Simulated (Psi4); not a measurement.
# AlHIF (SMILES [F][AlH][I]) at CCD/def2-SVP (Cholesky decomposition, core potential, Cholesky for correlation), part 2 of 2

Psi4 1.11. The steps go on from the part before.

## 3. The distorted shape at the same level

File alfhi.inp:

```
memory 1600 mb

molecule {
  F     -1.229933    -0.470312     1.538742
  Al    -0.020433    -0.251432     0.450282
  I      2.300567    -1.162982     0.677242
  H     -0.574920     0.898800    -1.227850
}

set scf_type cd
set num_frozen_docc 10
set cc_type cd

e_tot, wfn = energy("ccd/def2-SVP", return_wfn=True)
```

Run with:

```console
$ psi4 -n 1 alfhi.inp alfhi.out
```

alfhi.out:

```text
Psi4 1.11 release

   => Loading Basis Set <=

    Name: DEF2-SVP
    Role: ORBITAL
    Keyword: BASIS

    !!!  WARNING: ECP capability is in beta. Please check occupations closely.  !!!

         ---------------------------------------------------------
                                   SCF
                              RHF Reference
                        1 Threads,   1525 MiB Core
         ---------------------------------------------------------

  ==> Geometry <==

    Molecular point group: c1
    Full point group: C1

    Geometry (in Angstrom), charge = 0, multiplicity = 1:

       Center              X                  Y                   Z               Mass
    ------------   -----------------  -----------------  -----------------  -----------------
         F           -2.767981775374     0.463605372439     0.813634753112    18.998403162730
         AL          -1.558481775374     0.682485372439    -0.274825246888    26.981538530000
         I            0.762518224626    -0.229064627561    -0.047865246888   126.904471900000
         H           -2.112968775374     1.832717372439    -1.952957246888     1.007825032230

  Running in c1 symmetry.

  Rotational constants: A =      0.83084  B =      0.05360  C =      0.05035 [cm^-1]
  Rotational constants: A =  24907.96156  B =   1606.74627  C =   1509.38018 [MHz]
  Nuclear repulsion =  146.644364624788324

  Charge       = 0
  Multiplicity = 1
  Electrons    = 48
  Nalpha       = 24
  Nbeta        = 24

  ==> Algorithm <==

  SCF Algorithm Type is CD.
  DIIS enabled.
  MOM disabled.
  Fractional occupation disabled.
  Guess Type is SAD.
  Energy threshold   = 1.00e-08
  Density threshold  = 1.00e-08
  Integral threshold = 1.00e-12

  ==> Primary Basis <==

  Basis Set: DEF2-SVP
    Blend: DEF2-SVP
    Number of shells: 27
    Number of basis functions: 63
    Number of Cartesian functions: 67
    Spherical Harmonics?: true
    Max angular momentum: 2

  Core potential: DEF2-SVP
    Number of shells: 4
    Number of ECP primitives: 29
    Number of ECP core electrons: 28
    Max angular momentum: 3

  ==> Integral Setup <==

  ==> CDJK: Cholesky-decomposed J/K Matrices <==

    J tasked:                     Yes
    K tasked:                     Yes
    wK tasked:                     No
    Integrals threads:              1
    Memory [MiB]:                1144
    Algorithm:                   Core
    Integral Cache:              SAVE
    Schwarz Cutoff:             1E-12
    Cholesky tolerance:      1.00E-04
    No. Cholesky vectors:         305

  Minimum eigenvalue in the overlap matrix is 2.5073231631E-02.
  Reciprocal condition number of the overlap matrix is 7.2753246356E-03.
    Using symmetric orthogonalization.

  ==> Pre-Iterations <==

  SCF Guess: Superposition of Atomic Densities via on-the-fly atomic UHF (no occupation information).

   -------------------------
    Irrep   Nso     Nmo
   -------------------------
     A         63      63
   -------------------------
    Total      63      63
   -------------------------

  ==> Iterations <==

                        Total Energy        Delta E     RMS |[F,P]|

   @RHF iter SAD:  -634.27865370814698   -6.34279e+02   0.00000e+00
   @RHF iter   1:  -638.40930271745447   -4.13065e+00   7.57404e-03 DIIS/ADIIS
   @RHF iter   2:  -638.49414643524335   -8.48437e-02   4.31380e-03 DIIS/ADIIS
   @RHF iter   3:  -638.51768198006653   -2.35355e-02   5.02522e-04 DIIS/ADIIS
   @RHF iter   4:  -638.51824837350637   -5.66393e-04   1.70041e-04 DIIS/ADIIS
   @RHF iter   5:  -638.51832522815516   -7.68546e-05   2.71678e-05 DIIS
   @RHF iter   6:  -638.51832998240161   -4.75425e-06   8.15989e-06 DIIS
   @RHF iter   7:  -638.51833037162294   -3.89221e-07   2.68521e-06 DIIS
   @RHF iter   8:  -638.51833041600548   -4.43825e-08   5.96009e-07 DIIS
   @RHF iter   9:  -638.51833041917848   -3.17300e-09   1.01101e-07 DIIS
   @RHF iter  10:  -638.51833041928319   -1.04706e-10   2.16058e-08 DIIS
   @RHF iter  11:  -638.51833041928626   -3.06954e-12   6.04831e-09 DIIS
  Energy and wave function converged.

  ==> Post-Iterations <==

    Orbital Energies [Eh]
    ---------------------

    Doubly Occupied:

       1A    -58.568036     2A    -26.275309     3A     -7.750923
       4A     -5.604346     5A     -5.597266     6A     -5.596402
       7A     -4.991503     8A     -3.311368     9A     -3.309940
      10A     -3.307476    11A     -2.299197    12A     -2.296360
      13A     -2.295466    14A     -2.288285    15A     -2.288236
      16A     -1.540160    17A     -0.909511    18A     -0.700801
      19A     -0.651863    20A     -0.650306    21A     -0.496237
      22A     -0.411432    23A     -0.401311    24A     -0.388773

    Virtual:

      25A      0.042116    26A      0.042539    27A      0.139032
      28A      0.178809    29A      0.197509    30A      0.372389
      31A      0.410030    32A      0.462142    33A      0.475201
      34A      0.484721    35A      0.549852    36A      0.560384
      37A      0.572763    38A      0.579626    39A      0.597322
      40A      0.620401    41A      0.636474    42A      0.695790
      43A      0.733110    44A      0.783690    45A      0.791337
      46A      0.985376    47A      1.067392    48A      1.560571
      49A      1.560777    50A      1.599493    51A      1.713086
      52A      1.753979    53A      1.940384    54A      2.015997
      55A      3.458220    56A      3.459550    57A      3.528929
      58A      3.543708    59A      3.834905    60A     19.161390
      61A     19.187910    62A     19.355784    63A     56.547774

    Final Occupation by Irrep:
              A
    DOCC [    24 ]
    NA   [    24 ]
    NB   [    24 ]

  @RHF Final Energy:  -638.51833041928626

   => Energetics <=

    Nuclear Repulsion Energy =            146.6443646247883237
    One-Electron Energy =               -1286.4643706342556015
    Two-Electron Energy =                 501.3016755901810484
    Total Energy =                       -638.5183304192862579

Computation Completed

Properties will be evaluated at   0.000000,   0.000000,   0.000000 [a0]

Properties computed using the SCF density matrix

 Multipole Moments:

 ------------------------------------------------------------------------------------
     Multipole            Electronic (a.u.)      Nuclear  (a.u.)        Total (a.u.)
 ------------------------------------------------------------------------------------

 L = 1.  Multiply by 2.5417464519 to convert [e a0] to [Debye]
 Dipole X            :         53.6032040          -53.3320628            0.2711412
 Dipole Y            :        -17.3646332           17.2926190           -0.0720142
 Dipole Z            :         -1.1662594            1.1345843           -0.0316751
 Magnitude           :                                                    0.2823241

 ------------------------------------------------------------------------------------

	total time  =          2 seconds =       0.03 minutes

  Module DFOCC Options:
  ----------------------------------------------------------------------------
  ACTIVE                        => (empty)
  BASIS_RELATIVISTIC            => (empty)
  BENCH                         => (empty)
  CC_DIIS_MAX_VECS              => (empty)
  CC_DIIS_MIN_VECS              => (empty)
  CC_LAMBDA                     => (empty)
  CC_MAXITER                    => (empty)
  CC_TYPE                       => CD              !
  CHOLESKY                      => TRUE            !
  CHOLESKY_TOLERANCE            => (empty)
  CI_TYPE                       => (empty)
  COMPUT_S2                     => (empty)
  CUBEPROP_BASIS_FUNCTIONS      => (empty)
  CUBEPROP_FILEPATH             => (empty)
  CUBEPROP_ISOCONTOUR_THRESHOLD => (empty)
  CUBEPROP_ORBITALS             => (empty)
  CUBEPROP_TASKS                => (empty)
  CUBIC_BASIS_TOLERANCE         => (empty)
  CUBIC_BLOCK_MAX_POINTS        => (empty)
  CUBIC_GRID_OVERAGE            => (empty)
  CUBIC_GRID_SPACING            => (empty)
  CUTOFF                        => (empty)
  DDX                           => (empty)
  DEBUG                         => (empty)
  DERTYPE                       => (empty)
  DF_BASIS_CC                   => (empty)
  DIE_IF_NOT_CONVERGED          => (empty)
  DKH_ORDER                     => (empty)
  DOCC                          => (empty)
  DO_DIIS                       => (empty)
  DO_LEVEL_SHIFT                => (empty)
  DO_SCS                        => FALSE           !
  DO_SOS                        => FALSE           !
  E3_SCALE                      => (empty)
  EKT_IP                        => (empty)
  EXTERNAL_POTENTIAL_SYMMETRY   => (empty)
  E_CONVERGENCE                 => 1e-06           !
  FREEZE_CORE                   => (empty)
  FREEZE_CORE_POLICY            => (empty)
  FROZEN_DOCC                   => (empty)
  FROZEN_UOCC                   => (empty)
  HESS_TYPE                     => (empty)
  INTEGRAL_CUTOFF               => (empty)
  INTEGRAL_PACKAGE              => (empty)
  LEVEL_SHIFT                   => (empty)
  LINEQ_SOLVER                  => (empty)
  LITERAL_CFOUR                 => (empty)
  LS_THC_BASIS_TOLERANCE        => (empty)
  LS_THC_DF                     => (empty)
  LS_THC_PRUNING_SCHEME         => (empty)
  LS_THC_RADIAL_POINTS          => (empty)
  LS_THC_SPHERICAL_POINTS       => (empty)
  LS_THC_S_EPSILON              => (empty)
  LS_THC_WEIGHTS_TOLERANCE      => (empty)
  MAT_NUM_COLUMN_PRINT          => (empty)
  MAX_MOGRAD_CONVERGENCE        => (empty)
  MAX_RADIAL_MOMENT             => (empty)
  MBIS_D_CONVERGENCE            => (empty)
  MBIS_MAXITER                  => (empty)
  MBIS_PRUNING_SCHEME           => (empty)
  MBIS_RADIAL_POINTS            => (empty)
  MBIS_SPHERICAL_POINTS         => (empty)
  MOLDEN_WITH_VIRTUAL           => (empty)
  MOLDEN_WRITE                  => (empty)
  MO_DIIS_NUM_VECS              => (empty)
  MO_MAXITER                    => (empty)
  MO_STEP_MAX                   => (empty)
  MP2_AMP_TYPE                  => (empty)
  MP2_OS_SCALE                  => (empty)
  MP2_SOS_SCALE                 => (empty)
  MP2_SOS_SCALE2                => (empty)
  MP2_SS_SCALE                  => (empty)
  MP2_TYPE                      => (empty)
  MP_TYPE                       => (empty)
  NAT_ORBS                      => FALSE           !
  NUM_FROZEN_DOCC               => 10              !
  NUM_FROZEN_UOCC               => (empty)
  NUM_GPUS                      => (empty)
  OCC_ORBS_PRINT                => (empty)
  OEPROP                        => (empty)
  OO_SCALE                      => (empty)
  OPT_METHOD                    => (empty)
  ORBITAL_OPTIMIZER_PACKAGE     => (empty)
  ORB_OPT                       => FALSE           !
  ORB_RESP_SOLVER               => (empty)
  ORTH_TYPE                     => (empty)
  PARENT_SYMMETRY               => (empty)
  PCG_BETA_TYPE                 => (empty)
  PCG_CONVERGENCE               => (empty)
  PCG_MAXITER                   => (empty)
  PCM                           => (empty)
  PE                            => (empty)
  PPL_TYPE                      => (empty)
  PRINT                         => (empty)
  PRINT_NOONS                   => (empty)
  PROPERTIES                    => (empty)
  PROPERTIES_ORIGIN             => (empty)
  PUREAM                        => (empty)
  QCHF                          => (empty)
  QC_MODULE                     => (empty)
  RAS1                          => (empty)
  RAS2                          => (empty)
  RAS3                          => (empty)
  RAS4                          => (empty)
  READ_SCF_3INDEX               => (empty)
  REGULARIZATION                => (empty)
  REG_PARAM                     => (empty)
  RELATIVISTIC                  => (empty)
  REMP_A                        => (empty)
  RESTRICTED_DOCC               => (empty)
  RESTRICTED_UOCC               => (empty)
  RMS_MOGRAD_CONVERGENCE        => (empty)
  R_CONVERGENCE                 => (empty)
  SCF_TYPE                      => CD              !
  SCREENING                     => (empty)
  SCS_TYPE                      => (empty)
  SOCC                          => (empty)
  SOS_TYPE                      => (empty)
  TRIPLES_IABC_TYPE             => (empty)
  WFN                           => (empty)
  WFN_TYPE                      => DF-CCD          !
  WRITER_FILE_LABEL             => (empty)
  ZORA_BASIS_TOLERANCE          => (empty)
  ZORA_NR_DEBUG                 => (empty)
  ZORA_PRUNING_SCHEME           => (empty)
  ZORA_RADIAL_POINTS            => (empty)
  ZORA_SPHERICAL_POINTS         => (empty)

	For this residual convergence, default PCG convergence is:     1.00e-07
	For this energy convergence, default residual convergence is:     3.16e-07

 ==============================================================================
 ==============================================================================
 ==============================================================================

                       CD-CCD

 ==============================================================================
 ==============================================================================
 ==============================================================================

	MO spaces...

	 FC   OCC   VIR   FV
	----------------------
	 10   14    39    0
	Reading Cholesky vectors from disk ...
	Cholesky decomposition threshold: 1.00e-04
	Number of Cholesky vectors:     305

	Total memory requirement for DF+CC int:     14.36 MB
	Memory for high mem Wabef algorithm   :     14.45 MB
	I will use the HIGH_MEM Wabef algorithm!

	Computing CD-MP2 energy ...
	=======================================================================
	Nuclear Repulsion Energy (a.u.)    :   146.64436462478832
	CD-HF Energy (a.u.)                :  -638.51833041928626
	REF Energy (a.u.)                  :  -638.51833041928626
	CD-MP2 Correlation Energy (a.u.)   :    -0.36635160039253
	CD-MP2 Total Energy (a.u.)         :  -638.88468201967873
	=======================================================================

 ==============================================================================
 ================ Performing DF-CCD iterations... =============================
 ==============================================================================

  Iter       E_corr                  DE                 T2 RMS
  ----   ----------------      ----------------       ----------
   1      -0.3741035267         -0.0077519263         9.52e-05
   2      -0.3820355849         -0.0079320582         3.67e-05
   3      -0.3825872295         -0.0005516446         1.08e-05
   4      -0.3825124346          0.0000747949         2.93e-06
   5      -0.3825134345         -0.0000009999         8.50e-07
   6      -0.3825097868          0.0000036477         2.23e-07
   7      -0.3825052410          0.0000045458         7.77e-08
   8      -0.3825064192         -0.0000011782         2.92e-08
   9      -0.3825064478         -0.0000000285         9.77e-09

 ==============================================================================
 ===================== DF-CCD ITERATIONS ARE CONVERGED ========================
 ==============================================================================

	=======================================================================
	================ CCD FINAL RESULTS ====================================
	=======================================================================
	Nuclear Repulsion Energy (a.u.)    :   146.64436462478832
	SCF Energy (a.u.)                  :  -638.51833041928626
	REF Energy (a.u.)                  :  -638.51833041928626
	CD-CCD Correlation Energy (a.u.)   :    -0.38250644775909
	CD-CCD Total Energy (a.u.)         :  -638.90083686704531
	=======================================================================

	total time  =          2 seconds =       0.03 minutes

    Psi4 run time: 0:00:03.46
```

Run time: 4.8 s. Hardware: 1 thread of Intel Xeon 6975P-C (Granite Rapids), shared host; peak memory 0.22 GiB.

## 4. What came out

This closing draws on all 2 parts.

At CCD/def2-SVP (Cholesky decomposition, core potential, Cholesky for correlation), 10 core orbitals frozen:

| quantity | value |
| --- | --- |
| first shape: total energy | -638.94326 Eh |
| first shape: HOMO energy (Hartree–Fock orbitals) | -10.54 eV |
| first shape: LUMO energy (Hartree–Fock orbitals) | 1.36 eV |
| first shape: HOMO–LUMO gap (Hartree–Fock orbitals) | 11.90 eV |
| first shape: correlation energy (10 core orbitals frozen) | -378.4 mEh |
| distorted shape: total energy | -638.90084 Eh |
| distorted shape: HOMO energy (Hartree–Fock orbitals) | -10.58 eV |
| distorted shape: LUMO energy (Hartree–Fock orbitals) | 1.15 eV |
| distorted shape: HOMO–LUMO gap (Hartree–Fock orbitals) | 11.73 eV |
| distorted shape: correlation energy (10 core orbitals frozen) | -382.5 mEh |
| energy change with the Al2–H4 bond stretched from 1.506 to 2.109 Å | 1.154 eV |

In words: With the Al2–H4 bond stretched from 1.506 to 2.109 Å the energy rises by 1.15 eV (27 kcal/mol). The first shape isn't relaxed at this level, so the change isn't measured from a minimum.
